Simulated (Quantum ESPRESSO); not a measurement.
# TiSe (Pm-3m) in Quantum ESPRESSO: notebook, part 4 of 4

Quantum ESPRESSO 7.5.

**6. Phonons, LDA, target pressure 80 GPa, at which the enthalpy is minimised**

File pw.in:

```
&CONTROL
  calculation = 'scf'
  prefix = 'pwscf'
  outdir = './tmp'
  pseudo_dir = './pseudo'
  tprnfor = .true.
  tstress = .true.
  disk_io = 'low'
/
&SYSTEM
  ibrav = 0
  nat = 2
  ntyp = 2
  ecutwfc = 45
  ecutrho = 360
  nbnd = 15
  occupations = 'smearing'
  smearing = 'mv'
  degauss = 0.01469973
/
&ELECTRONS
  conv_thr = 4d-10
  electron_maxstep = 120
  mixing_beta = 0.5
/
ATOMIC_SPECIES
Ti    47.8670 ti_lda_v1.4.uspp.F.UPF
Se    78.9710 se_lda_v1.uspp.F.UPF
CELL_PARAMETERS angstrom
   3.4034008100    0.0000000000    0.0000000000
   0.0000000000    3.4034008100    0.0000000000
   0.0000000000    0.0000000000    3.4034008100
ATOMIC_POSITIONS crystal
Ti     0.0000000000    0.0000000000    0.0000000000
Se     0.5000000000    0.5000000000    0.5000000000
K_POINTS automatic
8 8 8 0 0 0
```

File relax.in:

```
&CONTROL
  calculation = 'vc-relax'
  prefix = 'pwscf'
  outdir = './tmp'
  pseudo_dir = './pseudo'
  tprnfor = .true.
  tstress = .true.
  disk_io = 'low'
  nstep = 40
  forc_conv_thr = 0.0001
  etot_conv_thr = 1d-06
/
&SYSTEM
  ibrav = 0
  nat = 2
  ntyp = 2
  ecutwfc = 45
  ecutrho = 360
  nbnd = 15
  occupations = 'smearing'
  smearing = 'mv'
  degauss = 0.01469973
/
&ELECTRONS
  conv_thr = 4d-10
  electron_maxstep = 120
  mixing_beta = 0.5
/
&IONS
  ion_dynamics = 'bfgs'
/
&CELL
  cell_dynamics = 'bfgs'
  press = 800
  press_conv_thr = 0.2
/
ATOMIC_SPECIES
Ti    47.8670 ti_lda_v1.4.uspp.F.UPF
Se    78.9710 se_lda_v1.uspp.F.UPF
CELL_PARAMETERS angstrom
   3.4034008100    0.0000000000    0.0000000000
   0.0000000000    3.4034008100    0.0000000000
   0.0000000000    0.0000000000    3.4034008100
ATOMIC_POSITIONS crystal
Ti     0.0000000000    0.0000000000    0.0000000000
Se     0.5000000000    0.5000000000    0.5000000000
K_POINTS automatic
8 8 8 0 0 0
```

File scf2.in:

```
&CONTROL
  calculation = 'scf'
  prefix = 'pwscf'
  outdir = './tmp'
  pseudo_dir = './pseudo'
  tprnfor = .true.
  tstress = .true.
  disk_io = 'low'
/
&SYSTEM
  ibrav = 0
  nat = 2
  ntyp = 2
  ecutwfc = 45
  ecutrho = 360
  nbnd = 15
  occupations = 'smearing'
  smearing = 'mv'
  degauss = 0.01469973
/
&ELECTRONS
  conv_thr = 1d-13
  electron_maxstep = 120
  mixing_beta = 0.5
  startingpot = 'file'
  startingwfc = 'file'
/
ATOMIC_SPECIES
Ti    47.8670 ti_lda_v1.4.uspp.F.UPF
Se    78.9710 se_lda_v1.uspp.F.UPF
CELL_PARAMETERS angstrom
   2.8323140612    0.0000000000    0.0000000000
   0.0000000000    2.8323140612    0.0000000000
   0.0000000000    0.0000000000    2.8323140612
ATOMIC_POSITIONS crystal
Ti     0.0000000000    0.0000000000    0.0000000000
Se     0.5000000000    0.5000000000    0.5000000000
K_POINTS automatic
8 8 8 0 0 0
```

File ph.in:

```
phonons of TiSe
&INPUTPH
  prefix = 'pwscf'
  outdir = './tmp'
  tr2_ph = 1d-18
  fildyn = 'dyn'
  niter_ph = 90
  alpha_mix(1) = 0.4
/
0.0000000000 0.0000000000 0.0000000000
```

File dynmat.in:

```
&INPUT
  fildyn = 'dyn'
  asr = 'crystal'
  filout = 'dynmat.disp'
  fileig = 'dynmat.eig'
/
```

Potentials or basis: GBRV 1.5 LDA.

The run is started by

```bash
$ OMP_NUM_THREADS=1 pw.x -in pw.in > pw.out
$ OMP_NUM_THREADS=1 pw.x -in relax.in > relax.out
$ OMP_NUM_THREADS=1 pw.x -in scf2.in > scf2.out
$ OMP_NUM_THREADS=1 ph.x -in ph.in > ph.out
$ OMP_NUM_THREADS=1 dynmat.x -in dynmat.in > dynmat.out
```

pw.out:

```text
This program is part of the open-source Quantum ESPRESSO suite
     for quantum simulation of materials; please cite
[... 9 lines left out ...]
     --------------------
     sticks:   dense  smooth     PW     G-vecs:    dense   smooth      PW
     Sum        1201     593    185                30839    10827    1935

     Using Slab Decomposition

     bravais-lattice index     =            0
     lattice parameter (alat)  =       6.4315  a.u.
     unit-cell volume          =     266.0332 (a.u.)^3
     number of atoms/cell      =            2
     number of atomic types    =            2
     number of electrons       =        18.00
     number of Kohn-Sham states=           15
     kinetic-energy cutoff     =      45.0000  Ry
     charge density cutoff     =     360.0000  Ry
     scf convergence threshold =      4.0E-10
     mixing beta               =       0.5000
     number of iterations used =            8  plain     mixing
     Exchange-correlation= SLA  PZ   NOGX NOGC
                           (   1   1   0   0   0   0   0)

     celldm(1)=   6.431495  celldm(2)=   0.000000  celldm(3)=   0.000000
     celldm(4)=   0.000000  celldm(5)=   0.000000  celldm(6)=   0.000000

     crystal axes: (cart. coord. in units of alat)
               a(1) = (   1.000000   0.000000   0.000000 )
               a(2) = (   0.000000   1.000000   0.000000 )
               a(3) = (   0.000000   0.000000   1.000000 )

     reciprocal axes: (cart. coord. in units 2 pi/alat)
               b(1) = (  1.000000  0.000000  0.000000 )
               b(2) = (  0.000000  1.000000  0.000000 )
               b(3) = (  0.000000  0.000000  1.000000 )

     PseudoPot. # 1 for Ti read from file:
     ti_lda_v1.4.uspp.F.UPF
     Pseudo is Ultrasoft + core correction, Zval = 12.0
     Generated by new atomic code, or converted to UPF format
     Using radial grid of  851 points,  6 beta functions with:
                l(1) =   0
                l(2) =   0
                l(3) =   1
                l(4) =   1
                l(5) =   2
                l(6) =   2
     Q(r) pseudized with  6 coefficients,  rinner =    1.000   1.000   1.000
                                                       1.000   1.000

     PseudoPot. # 2 for Se read from file:
     se_lda_v1.uspp.F.UPF
     Pseudo is Ultrasoft + core correction, Zval =  6.0
     Generated by new atomic code, or converted to UPF format
     Using radial grid of  877 points,  6 beta functions with:
                l(1) =   0
                l(2) =   0
                l(3) =   1
                l(4) =   1
                l(5) =   2
                l(6) =   2
     Q(r) pseudized with  8 coefficients,  rinner =    1.300   1.300   1.300
                                                       1.300   1.300

     atomic species   valence    mass     pseudopotential
     Ti               12.00    47.86700     Ti( 1.00)
     Se                6.00    78.97100     Se( 1.00)

     48 Sym. Ops., with inversion, found

   Cartesian axes

     site n.     atom                  positions (alat units)
         1        Ti     tau(   1) = (   0.0000000   0.0000000   0.0000000  )
         2        Se     tau(   2) = (   0.5000000   0.5000000   0.5000000  )

     number of k points=    35  Marzari-Vanderbilt smearing, width (Ry)=  0.0147
                       cart. coord. in units 2pi/alat
        k(    1) = (   0.0000000   0.0000000   0.0000000), wk =   0.0039062
        k(    2) = (   0.0000000   0.0000000   0.1250000), wk =   0.0234375
        k(    3) = (   0.0000000   0.0000000   0.2500000), wk =   0.0234375
        k(    4) = (   0.0000000   0.0000000   0.3750000), wk =   0.0234375
        k(    5) = (   0.0000000   0.0000000  -0.5000000), wk =   0.0117188
        k(    6) = (   0.0000000   0.1250000   0.1250000), wk =   0.0468750
[... 27 lines left out ...]
        k(   34) = (   0.3750000  -0.5000000  -0.5000000), wk =   0.0234375
        k(   35) = (  -0.5000000  -0.5000000  -0.5000000), wk =   0.0039062

     Dense  grid:    30839 G-vectors     FFT dimensions: (  40,  40,  40)

     Smooth grid:    10827 G-vectors     FFT dimensions: (  27,  27,  27)

     Check: negative core charge=   -0.000007

     Initial potential from superposition of free atoms

     starting charge      16.9999, renormalised to      18.0000

     negative rho (up, down):  7.935E-04 0.000E+00
     Starting wfcs are   14 randomized atomic wfcs +    1 random wfcs

     Self-consistent Calculation

     iteration #  1     ecut=    45.00 Ry     beta= 0.50
     Davidson diagonalization with overlap
     ethr =  1.00E-02,  avg # of iterations =  4.2

     negative rho (up, down):  7.399E-04 0.000E+00
[... 85 lines left out ...]
     iteration # 11     ecut=    45.00 Ry     beta= 0.50
     Davidson diagonalization with overlap
     ethr =  4.15E-12,  avg # of iterations =  1.0

     negative rho (up, down):  4.880E-04 0.000E+00

     End of self-consistent calculation

          k = 0.0000 0.0000 0.0000 (  1357 PWs)   bands (ev):

   -46.6390 -23.1442 -23.1442 -23.1442  -4.3370   8.8135   8.8135   8.8135
     9.1568   9.1568  11.4163  11.4163  11.4163  11.7236  18.0682
[... 163 lines left out ...]
   -46.6224 -23.2054 -23.2054 -23.1931  -2.0466   5.2587   5.2587   5.7196
    11.2021  11.9081  11.9081  12.1703  13.0889  13.3300  14.3977

          k =-0.5000-0.5000-0.5000 (  1376 PWs)   bands (ev):

   -46.6216 -23.2039 -23.2039 -23.2039  -1.8957   5.2472   5.2472   5.2472
    12.1767  12.1767  12.7824  12.7824  13.1866  13.1866  13.1866

     the Fermi energy is    10.4728 ev

!    total energy              =    -162.52230372 Ry
     estimated scf accuracy    <          1.0E-10 Ry
     smearing contrib. (-TS)   =       0.00035474 Ry
     internal energy E=F+TS    =    -162.52265846 Ry

     The total energy is F=E-TS. E is the sum of the following terms:
     one-electron contribution =     -48.75411089 Ry
     hartree contribution      =      30.67095034 Ry
     xc contribution           =     -47.07608788 Ry
     ewald contribution        =     -97.36341003 Ry

     convergence has been achieved in  11 iterations

     negative rho (up, down):  4.880E-04 0.000E+00

     Forces acting on atoms (cartesian axes, Ry/au):

     atom    1 type  1   force =     0.00000000    0.00000000    0.00000000
     atom    2 type  2   force =     0.00000000    0.00000000    0.00000000

     Total force =     0.000000     Total SCF correction =     0.000000

     Computing stress (Cartesian axis) and pressure

     negative rho (up, down):  4.880E-04 0.000E+00
          total   stress  (Ry/bohr**3)                   (kbar)     P=     -206.11
  -0.00140108   0.00000000   0.00000000         -206.11        0.00        0.00
   0.00000000  -0.00140108   0.00000000            0.00     -206.11        0.00
   0.00000000   0.00000000  -0.00140108            0.00        0.00     -206.11

=------------------------------------------------------------------------------=
   JOB DONE.
=------------------------------------------------------------------------------=
```

relax.out:

```text
This program is part of the open-source Quantum ESPRESSO suite
     for quantum simulation of materials; please cite
[... 9 lines left out ...]
     --------------------
     sticks:   dense  smooth     PW     G-vecs:    dense   smooth      PW
     Sum        1201     593    185                30839    10827    1935
[... 2387 lines left out ...]
   0.00544145   0.00000000   0.00000000          800.47        0.00        0.00
   0.00000000   0.00544145   0.00000000            0.00      800.47        0.00
   0.00000000   0.00000000   0.00544145            0.00        0.00      800.47

=------------------------------------------------------------------------------=
   JOB DONE.
=------------------------------------------------------------------------------=
```

scf2.out:

```text
This program is part of the open-source Quantum ESPRESSO suite
     for quantum simulation of materials; please cite
[... 9 lines left out ...]
     --------------------
     sticks:   dense  smooth     PW     G-vecs:    dense   smooth      PW
     Sum         829     421    137                17773     6235    1213
[... 339 lines left out ...]
   0.00544144   0.00000000   0.00000000          800.46        0.00        0.00
   0.00000000   0.00544144   0.00000000            0.00      800.46        0.00
   0.00000000   0.00000000   0.00544144            0.00        0.00      800.46

=------------------------------------------------------------------------------=
   JOB DONE.
=------------------------------------------------------------------------------=
```

Wall time 82 s (1 thread of AMD EPYC 9R45 (Zen 5), shared host); peak memory 0.16 GiB.

Results:

```
Free energy                            : -2210.4378 eV
Relaxed volume                         : 11.36 Å³/atom
Relaxed cell                           : a = 2.832 Å, b = 2.832 Å, c = 2.832 Å, α = 90.00°, β = 90.00°, γ = 90.00°
Space group after relaxing (to 0.05 Å) : Pm-3m (No. 221)
Pressure after relaxing                : 80.0 GPa
Band gap on the k mesh                 : none (metal or under the smearing width)
Highest phonon frequency at Γ          : 340 cm⁻¹
```

Step by step:
```tsv
step	energy change (eV)	largest force (eV/Å)	pressure (GPa)	volume (Å³)
1	0.0000	0.0000	-20.61	39.42
2	0.2663	0.0000	59.04	23.93
3	1.3526	0.0000	101.42	21.72
4	0.7570	0.0000	78.76	22.78
5	0.7870	0.0000	79.94	22.72
6	0.7887	0.0000	80.00	22.72
```

Final structure:
```xyz
2
Lattice="2.8323 0.0000 0.0000 0.0000 2.8323 0.0000 0.0000 0.0000 2.8323" Properties=species:S:1:pos:R:3 pbc="T T T"
Ti    0.0000    0.0000    0.0000
Se    1.4162    1.4162    1.4162
```

Phonon frequencies in cm⁻¹ (negative: imaginary):
```csv
q point,frequencies
"(0.000, 0.000, 0.000)",-7 -7 -7 340 340 340
```

Optical modes at Γ, degenerate ones joined:
```tsv
cm⁻¹	components	symmetry	active in
340	3	T1u	IR
```

Caveat: the mesh is thin for the phonons of a metal; the volume moved by over 15 % at a fixed basis, so the end points are rough; the cell is more than 3 GPa from zero pressure, which shifts response properties.

**7. Overview**

| cell | gap on the mesh (eV) | pressure (GPa) |
| --- | --- | --- |
| relaxed | none | 0.0 |
| relaxed to 10 GPa | none | 10.0 |
| relaxed to 25 GPa | none | 25.0 |
| relaxed to 50 GPa | none | 50.0 |
| relaxed to 80 GPa | none | 80.0 |

Alike in all rows: task phonons; level LDA; potentials or basis GBRV 1.5 LDA; no spin polarisation; k mesh 8 × 8 × 8; cutoff (eV) 612; smearing cold 0.2 eV.

Caveats: the mesh is thin for the phonons of a metal; the volume moved by over 15 % at a fixed basis, so the end points are rough; the cell is more than 3 GPa from zero pressure, which shifts response properties (some runs).

Total energies depend on the potentials used, so only differences within one code and one set of settings carry meaning.
